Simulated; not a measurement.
# TiW3Se: one candidate of a structure search

Where does this trial cell of TiW3Se go when cell and atoms are let free?

Program: an electronic-structure code. Level of theory: DFT PBE, scalar-relativistic, plane waves, PAW. These are calculated values, not measurements.

## 1. Starting point

Symmetry: Cmmm, No. 65, orthorhombic system. Conventional cell: a = 5.810 Å, b = 6.436 Å, c = 4.092 Å, α = 90.00°, β = 90.00°, γ = 90.00°. Around Ti (site symmetry mmm) lie 6 W at 2.05 to 2.17 Å. W (site symmetry 2/m) has 2 Ti at 2.17 Å and 6 W at 2.90 to 2.98 Å and 4 Se at 2.98 Å as nearest neighbours. Se (site symmetry mmm) is surrounded by 12 W at 2.90 to 3.22 Å.

Structure file:

```cif
data_structure
_symmetry_space_group_name_H-M 'P 1'
_symmetry_Int_Tables_number 1
_cell_length_a 4.3352
_cell_length_b 4.3352
_cell_length_c 4.0921
_cell_angle_alpha 90.000
_cell_angle_beta 90.000
_cell_angle_gamma 95.857
_cell_volume 76.51
loop_
_atom_site_label
_atom_site_type_symbol
_atom_site_fract_x
_atom_site_fract_y
_atom_site_fract_z
_atom_site_occupancy
Ti1 Ti 0.00000 0.00000 0.00000 1
W1 W 0.00000 0.00000 0.50000 1
W2 W 0.00000 0.50000 0.00000 1
W3 W 0.50000 0.00000 0.00000 1
Se1 Se 0.50000 0.50000 0.50000 1
```

A structure generator made this guess: species swapped into a database cell of NaIO3 (Cmmm, No. 65), with Ti on the Na sites, Se on the I sites and W on the O sites. Its size is a rough estimate.

## 2. The guess as it stands, on a coarse mesh

Input file input.yaml:

```yaml
crystal:
  lattice:
    - [2.90485507, -3.21807417, 0.0]
    - [2.90485507, 3.21807417, 0.0]
    - [0.0, 0.0, 4.0920569]
  atoms:
    - { symbol: Ti, position: [0.0, 0.0, 0.0], spin: 1.0 }
    - { symbol: W, position: [0.0, 0.0, 0.5] }
    - { symbol: W, position: [0.0, 0.5, 0.0] }
    - { symbol: W, position: [0.5, 0.0, 0.0] }
    - { symbol: Se, position: [0.5, 0.5, 0.5] }
basis:
  ecutwfc: 420
kpoints:
  mp_grid: { grid: [4, 4, 4] }
hamiltonian:
  xc: pbe
scf:
  occupations: { method: gaussian, width: 0.1 }
  lower_state_search: "off"
output:
  forces: true
  stress: true
  eigenvalues: true
  populations: true
magnetization:
  spin_polarized: true
```

Started as:

```console
dft run input.yaml --threads 1 --pin off --max-ram 2560MiB --backend cpu --events-out ev --progress --plain --runs-dir out
```

Standard output (excerpt; [...] marks lines left out):

```text
Warning: RAYON_NUM_THREADS=1 ignored (pool sized by the plan → 1); use --threads N
[...]
Pseudopotentials: kind: paw
Pseudopotential: Ti, paw, valence charge 12, recommended cutoff 420 eV (normal), Ti.paw
Pseudopotential: W, paw, valence charge 14, recommended cutoff 420 eV (normal), W.paw
Pseudopotential: Se, paw, valence charge 16, recommended cutoff 420 eV (normal), Se.paw
Functional definition: PBE
[...]
Crystal: 5 atoms, lattice volume = 76.505 Å³
Basis set: ecut = 420 eV, 1487 PW (Γ), exchange–correlation on 60×60×60 points (8 copies of the dense FFT grid, shifted against one another)
Bands: 43, of which v1, the nominal top of the filled ones, is band 35 counted from 1 (34 counted from 0)
Symmetry: 8 space group operations
Space group: Cmmm (ITA 65), of the structure as read, at distance tolerance 4.2e-5 Å
[...]
WARN: the starting moments were not kept: the SCF closed with an absolute magnetisation of 3.9e-5 μB, where they sum to 1 μB in size (1 site). That is at most 0.1 of that sum. Measured as dr2_m measures the in/out step, that magnetisation stands 9.6e-11 eV from none, at or under the [...]
E sigma→0 (E₀):  -39109.775196 eV
Entropy (-TS):   -0.028825 eV (-5.765 meV/atom)
Fermi energy:    20.542790 eV
[...]
--- Forces (eV/Å), atoms counted from 1 ---
  atom   1  Ti     0.00000000    -0.00000000     0.00000000
  atom   2  W      0.00000000     0.00000000     0.00000000
  atom   3  W      0.00000000     0.00000000     0.00000000
  atom   4  W      0.00000000     0.00000000     0.00000000
  atom   5  Se     0.00000000     0.00000000     0.00000000
[...]
--- Stress (GPa, compression-positive) ---
       44.634824       0.000000      -0.000000
        0.000000      52.254892      -0.000000
       -0.000000      -0.000000      70.116810
  P = ⅓ Tr σ = 55.6688 GPa (556.688 kbar)
--- Band table (eV; the first three rows and the last of 42) ---
[...]
--- Löwdin populations: 5 sites ---
  site symbol       q [e]    m [muB]
     0     Ti     12.2743     0.0000
     1      W     13.8040    -0.0000
     2      W     13.8071     0.0000
     3      W     13.8071     0.0000
     4     Se     15.9243    -0.0000
  spilling = 0.005474 (of n_electrons = 70.000000)
```

Wall time 9.5 s (1 thread of Intel Xeon 6975P-C (Granite Rapids), shared host); peak memory 0.47 GiB.

Per atom:

| atom | Löwdin electrons |
| --- | --- |
| Ti1 | 12.27 |
| W2 | 13.80 |
| W3 | 13.81 |
| W4 | 13.81 |
| Se5 | 15.92 |

The Löwdin counts miss 0.38 of the 70 electrons, which the atomic orbitals do not span, so they are no charges.

From the probe: pressure 55.7 GPa, largest force 0.00 eV/Å, gap on this mesh none (metal). A cheap, loose relaxation comes first.

[end of part 1 of 4]
